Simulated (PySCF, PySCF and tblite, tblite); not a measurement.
# C4H7BF2: a path driven as a shift of bonds, and NMR exchange, part 2 of 2

PySCF and tblite. Atoms count from 0.

## Step 10: Shieldings, saddle of leg 1: PBE0/pcSseg-1

Job settings and geometry (Å):

```
{"job": {"kind": "nmr", "xc": "PBE0", "basis": "pcSseg-1", "pop": false}, "charge": 0, "multiplicity": 1}
C     -1.859946     0.385993     0.432767
C     -0.604573    -0.395008     0.186024
C      0.222665    -0.136150    -0.930503
C      1.554843    -0.562759    -0.990667
B      1.017320     0.197873     0.598366
F      1.531113    -0.597311     1.577789
F      1.181874     1.536444     0.757333
H     -1.788322     1.399165     0.009484
H     -2.744444    -0.104712    -0.005428
H     -2.045511     0.492187     1.512139
H     -0.541257    -1.389178     0.644018
H     -0.004265     0.789611    -1.476383
H      1.853617    -1.546582    -0.621156
H      2.226885    -0.069573    -1.693780
```

The program printed:

```text
coarse grid: 11944 points
cycle   1  E = -380.6585366857  dE =  9.002e-01  |g| = 6.866e-01  |ddm| = 3.268e+00
cycle   2  E = -380.6054032872  dE =  5.313e-02  |g| = 9.495e-01  |ddm| = 1.156e+00
cycle   3  E = -380.7403463535  dE = -1.349e-01  |g| = 6.606e-02  |ddm| = 6.543e-01
cycle   4  E = -380.7412403323  dE = -8.940e-04  |g| = 2.595e-02  |ddm| = 7.041e-02
cycle   5  E = -380.7414044314  dE = -1.641e-04  |g| = 3.488e-03  |ddm| = 2.392e-02
cycle   6  E = -380.7414064649  dE = -2.034e-06  |g| = 1.810e-03  |ddm| = 4.436e-03
final grid: 116856 points
cycle   7  E = -380.7879497200  dE = -5.261e-05  |g| = 6.884e-03  |ddm| = 2.710e-02
cycle   8  E = -380.7879478129  dE =  1.907e-06  |g| = 7.503e-03  |ddm| = 1.093e-02
cycle   9  E = -380.7879605461  dE = -1.273e-05  |g| = 8.352e-04  |ddm| = 5.885e-03
cycle  10  E = -380.7879606861  dE = -1.400e-07  |g| = 2.568e-04  |ddm| = 9.143e-04
cycle  11  E = -380.7879607002  dE = -1.410e-08  |g| = 8.241e-05  |ddm| = 2.826e-04
cycle  12  E = -380.7879607018  dE = -1.587e-09  |g| = 2.032e-05  |ddm| = 8.983e-05
cycle  13  E = -380.7879607019  dE = -8.185e-11  |g| = 4.970e-06  |ddm| = 1.755e-05
converged SCF energy = -380.7879607019

GIAO shielding tensors (ppm)
atom      isotropic    diamagn.    paramagn.     s11        s22        s33       span
  0 C      168.765     245.591     -76.827    156.932    162.167    187.195     30.263
  1 C      110.969     261.522    -150.553     67.876    108.783    156.249     88.372
  2 C       18.567     258.025    -239.458    -85.975     -7.245    148.920    234.895
  3 C      109.393     259.724    -150.331     55.914    108.746    163.519    107.605
  4 B      112.625     192.252     -79.627     88.292     92.172    157.411     69.120
  5 F      400.771     467.571     -66.801    277.128    326.344    598.841    321.713
  6 F      348.792     470.206    -121.414    281.393    332.829    432.155    150.761
  7 H       30.021      29.935       0.086     26.300     28.802     34.960      8.660
  8 H       29.485      28.033       1.452     25.106     26.918     36.429     11.323
  9 H       29.586      28.774       0.812     25.121     27.631     36.005     10.884
 10 H       27.665      33.520      -5.856     23.792     28.941     30.262      6.470
 11 H       24.253      32.443      -8.190     20.619     25.498     26.642      6.024
 12 H       27.454      31.164      -3.710     24.590     26.061     31.711      7.121
 13 H       27.601      29.974      -2.372     25.066     25.993     31.745      6.679
```

Run time: 20 s. Hardware: 1 thread of Arm Neoverse V1, shared host; peak memory 0.82 GiB.

Key values: HOMO -6.97 eV, LUMO -1.04 eV; dipole 3.13 D.

Orbitals, density, ELF and potential are computed afterwards from the orbital file.

Frontier orbitals at PBE0/pcSseg-1, with the share of their density that lies nearest to each atom:

```csv
orbital,energy (eV),lies on
HOMO,-6.97,"C1, C3 about 24 % each; B4 14 %; F5, F6 about 7 % each"
LUMO,-1.04,"C2 36 %; C1, C3 about 13 % each; H11 9 %"
```

ELF in a plane through or near 5 of the atoms.

Ten even steps from ' ' (0.00) to '@' (1.00):
```
                                                        
                                                        
                                                        
                  ::------::                            
                --**####**++..                          
              ::**%%%%**%%**..        ..::..            
                ==########--        ::@@@@@@%%::        
                  --++++----====..  ++@@@@@@@@**        
              ..::----::::==%%##----**@@@@@@@@**        
            ::--**%%%%::::**%%##++++++%%@@%%++..        
        ..==##########**++++==--==******++--            
        ##@@@@@@%%++====++++--....##@@@@##--            
      ..@@@@@@@@@@--..++@@@@%%--  **@@@@##--            
        ##@@@@@@%%..  %%@@@@@@##  ::**##==..            
          ::****..    **@@@@@@##                        
                      ::%%%%##::                        
                                                        
                                                        
                                                        
                                                        
```
The map spans 10.4 Å across and 9.1 Å up, centred on the molecule. Atoms in the plane (x, y in Å): B4 (-0.7, 0.7), F5 (-1.1, 2.0), H9 (2.4, 0.8), H11 (-0.2, -1.6), H13 (-2.6, -1.1).

On the surface of density 0.002 e/bohr³ the electrostatic potential runs from -1.34 V near F6 to 1.33 V near H11.

## Step 11: Shieldings, end: PBE0/pcSseg-1

Job settings and geometry (Å):

```
{"job": {"kind": "nmr", "xc": "PBE0", "basis": "pcSseg-1", "pop": false}, "charge": 0, "multiplicity": 1}
C     -1.657007     0.318127     0.360724
C     -0.221188    -0.206037     0.375419
C      0.475197    -0.015109    -0.948057
C      1.246843    -0.917410    -1.558477
B      0.709343     0.546312     1.391068
F      1.665465    -0.074617     2.058529
F      0.606773     1.850708     1.587526
H     -1.682808     1.396229     0.139091
H     -2.257631    -0.197078    -0.404175
H     -2.149749     0.170324     1.333577
H     -0.199769    -1.279019     0.628186
H      0.342770     0.971795    -1.411517
H      1.411070    -1.912341    -1.132067
H      1.741684    -0.692883    -2.506711
```

The program printed:

```text
coarse grid: 11944 points
cycle   1  E = -380.7022232968  dE =  6.647e-01  |g| = 6.538e-01  |ddm| = 3.181e+00
cycle   2  E = -380.6603408319  dE =  4.188e-02  |g| = 8.728e-01  |ddm| = 8.213e-01
cycle   3  E = -380.7790579246  dE = -1.187e-01  |g| = 6.422e-02  |ddm| = 4.462e-01
cycle   4  E = -380.7798174788  dE = -7.596e-04  |g| = 2.938e-02  |ddm| = 6.978e-02
cycle   5  E = -380.7800025744  dE = -1.851e-04  |g| = 9.994e-03  |ddm| = 2.806e-02
cycle   6  E = -380.7800253726  dE = -2.280e-05  |g| = 2.866e-03  |ddm| = 9.034e-03
cycle   7  E = -380.7800274175  dE = -2.045e-06  |g| = 3.219e-04  |ddm| = 2.311e-03
final grid: 116856 points
cycle   8  E = -380.8291897966  dE = -5.707e-05  |g| = 7.155e-03  |ddm| = 2.517e-02
cycle   9  E = -380.8291869991  dE =  2.798e-06  |g| = 7.860e-03  |ddm| = 1.158e-02
cycle  10  E = -380.8292024068  dE = -1.541e-05  |g| = 9.071e-04  |ddm| = 6.375e-03
cycle  11  E = -380.8292025899  dE = -1.832e-07  |g| = 3.099e-04  |ddm| = 8.918e-04
cycle  12  E = -380.8292026137  dE = -2.374e-08  |g| = 6.419e-05  |ddm| = 2.606e-04
cycle  13  E = -380.8292026146  dE = -9.270e-10  |g| = 1.576e-05  |ddm| = 6.633e-05
converged SCF energy = -380.8292026146

GIAO shielding tensors (ppm)
atom      isotropic    diamagn.    paramagn.     s11        s22        s33       span
  0 C      168.793     246.116     -77.323    160.271    161.091    185.016     24.745
  1 C      154.485     251.792     -97.307    141.913    152.085    169.456     27.543
  2 C       38.586     257.684    -219.098    -80.319     51.540    144.535    224.854
  3 C       58.650     254.267    -195.617    -55.977     77.151    154.776    210.753
  4 B       73.906     195.517    -121.612     52.415     79.999     89.303     36.888
  5 F      248.025     467.926    -219.901     88.647    299.160    356.269    267.623
  6 F      254.305     469.320    -215.015     82.267    294.707    385.941    303.674
  7 H       29.980      29.903       0.076     26.206     28.553     35.180      8.974
  8 H       30.239      29.320       0.919     26.035     28.042     36.640     10.604
  9 H       30.190      28.891       1.299     25.920     27.567     37.083     11.163
 10 H       29.384      33.281      -3.897     26.350     28.759     33.044      6.694
 11 H       25.579      32.381      -6.802     23.554     24.452     28.731      5.177
 12 H       25.708      31.150      -5.442     22.142     25.041     29.942      7.800
 13 H       25.858      28.999      -3.141     22.825     24.799     29.949      7.123
```

Wall time 15 s (1 thread of Arm Neoverse V1, shared host); peak memory 0.74 GiB.

This run: HOMO -7.59 eV, LUMO -0.56 eV; dipole 1.56 D.

## Step 12: The path in numbers

Job settings and geometry (Å):

```
{"job": {"smiles": "CC=CCB(F)F", "charge": 0, "mult": 1, "motion": "shift", "what": "1,3-shift of an allyl metalloid", "atoms": [4, 3, 1], "drives": [{"terms": [["d", [4, 3], 1], ["d", [4, 1], -1]], "neg": true, "n": 14}], "study": "path", "level": {"kind": "nmr", "xc": "PBE0", "basis": "pcSseg-1"}, "fields": [100, 300, 600], "first": 0, "seed": 427, "refine": {"xc": "PBE0", "basis": "def2-SVP"}, "kind": "path"}, "charge": 0, "multiplicity": 1}
C     -2.346038     0.126541     0.201781
C     -0.981778    -0.447764     0.014417
C      0.063488     0.232384    -0.424674
C      1.444326    -0.350047    -0.606815
B      2.403588     0.264648     0.489386
F      2.818997    -0.405095     1.545467
F      2.819329     1.514957     0.459051
H     -2.370795     1.175697    -0.081061
H     -3.071540    -0.419233    -0.400703
H     -2.649887     0.035813     1.244345
H     -0.879747    -1.497257     0.259411
H     -0.028256     1.283367    -0.663200
H      1.394323    -1.435370    -0.525686
H      1.793528    -0.093423    -1.609246
```

The program printed:

```text
stationary points (kcal/mol above the start)
  n  kind          group   xTB      DFT    lowest mode
  0  minimum      C1       0.00     0.00      13.8
  1  saddle       C1      25.18    29.71    -445.4
  2  minimum      C1       4.84     3.67      28.8

GFN2-xTB energies: T/K, barrier G, reaction G (kcal/mol), k forward, k back (1/s)
 150.00    25.04     5.13   1.01e-24   2.97e-17
 200.00    25.33     5.19   8.77e-16   4.11e-10
 250.00    25.61     5.25   2.13e-10    8.3e-06
 298.15    25.88     5.31   6.66e-07    0.00519
 350.00    26.16     5.37   0.000337      0.757
 400.00    26.43     5.42     0.0304       27.8
 500.00    26.94     5.52       17.5   4.54e+03

PBE0-D3(BJ)/def2-SVP energies: T/K, barrier G, reaction G (kcal/mol), k forward, k back (1/s)
 150.00    26.99     4.31   1.51e-27   2.83e-21
 200.00    27.27     4.37   6.63e-18   3.96e-13
 250.00    27.55     4.43   4.27e-12   3.21e-08
 298.15    27.82     4.49   2.51e-08   4.92e-05
 350.00    28.10     4.55   2.07e-05     0.0143
 400.00    28.37     4.60    0.00264      0.864
 500.00    28.88     4.70       2.49        282

PBE0/pcSseg-1 + D3(BJ) energies: T/K, barrier G, reaction G (kcal/mol), k forward, k back (1/s)
 150.00    29.57     3.95   2.57e-31   1.48e-25
 200.00    29.86     4.02   9.89e-21   2.44e-16
 250.00    30.14     4.08   2.34e-14   8.65e-11
 298.15    30.41     4.14    3.2e-10   3.45e-07
 350.00    30.69     4.20   5.01e-07   0.000209
 400.00    30.95     4.25   0.000102     0.0214
 500.00    31.46     4.35      0.184       14.7
```

Barriers by level (kcal/mol; entropies in cal/(mol K)). Zero-point and thermal terms come from xTB in every row. ΔG‡ leaves symmetry out; the rate counts one path; effective ΔG‡, where given, is the barrier that would give that rate by Eyring's equation alone:

```
                 level    ΔE‡  with zero-point    ΔH‡   ΔS‡  ΔG‡ (298 K)  ΔE of reaction  k at 298 K (1/s)  effective ΔG‡
              GFN2-xTB  25.18            24.36  23.61  -7.6        25.88            4.84           6.7e-07          25.88
  PBE0-D3(BJ)/def2-SVP  27.12            26.30  25.55  -7.6        27.82            4.02           2.5e-08          27.82
PBE0/pcSseg-1 + D3(BJ)  29.71            28.89  28.14  -7.6        30.41            3.67           3.2e-10          30.41
```

Sites that the driver pairs across this motion, and where their lines would merge (no couplings; faster rotations or exchange between molecules can average them sooner):

| nucleus | sites: shielding (ppm) | proton frequency (MHz) | spread (Hz) | coalescence (K) | lines at 298 K |
| --- | --- | --- | --- | --- | --- |
| ¹³C | C1: 46.5; C1 (end): 154.5 | 600 | 16299 | not given | – |
| ¹³C | C3: 163.0; C3 (end): 58.6 | 600 | 15747 | not given | – |
| ¹⁹F | F6: 245.4; F6 (end): 254.3 | 600 | 5006 | not given | – |
| ¹³C | C2: 55.1; C2 (end): 38.6 | 600 | 2495 | not given | – |
| ¹H | H12: 29.57; H12 (end): 25.71 | 600 | 2318 | not given | – |
| ¹H | H10: 25.54; H10 (end): 29.38 | 600 | 2308 | not given | – |
| ¹H | H13: 29.51; H13 (end): 25.86 | 600 | 2192 | not given | – |
| ¹⁹F | F5: 245.0; F5 (end): 248.0 | 600 | 1707 | not given | – |

A dash: the driver gave no coalescence for this row (it judged the minor form too scarce).

Rows that set an atom against itself at the end compare its shielding in the two forms.

## Step 13: Outcome

The summary covers parts 1 to 2.

```
                               quantity                               value
       barrier (PBE0/pcSseg-1 + D3(BJ))  ΔE‡ 29.7, ΔG‡(298 K) 30.4 kcal/mol
                     barrier (GFN2-xTB)                   ΔE‡ 25.2 kcal/mol
                          rate at 298 K                         3.2e-10 s⁻¹
                        end of the path         3.7 kcal/mol from the start
stages that failed or stayed incomplete                                   1
```

**Reading.** The barrier is 29.7 kcal/mol at the DFT level (xTB: 25.2); with thermal terms and the count of paths the DFT value gives a rate of 3.2e-10 s⁻¹ at 298 K. An error of 1.4 kcal/mol changes that rate tenfold. It was not proven that each saddle links the two ends.
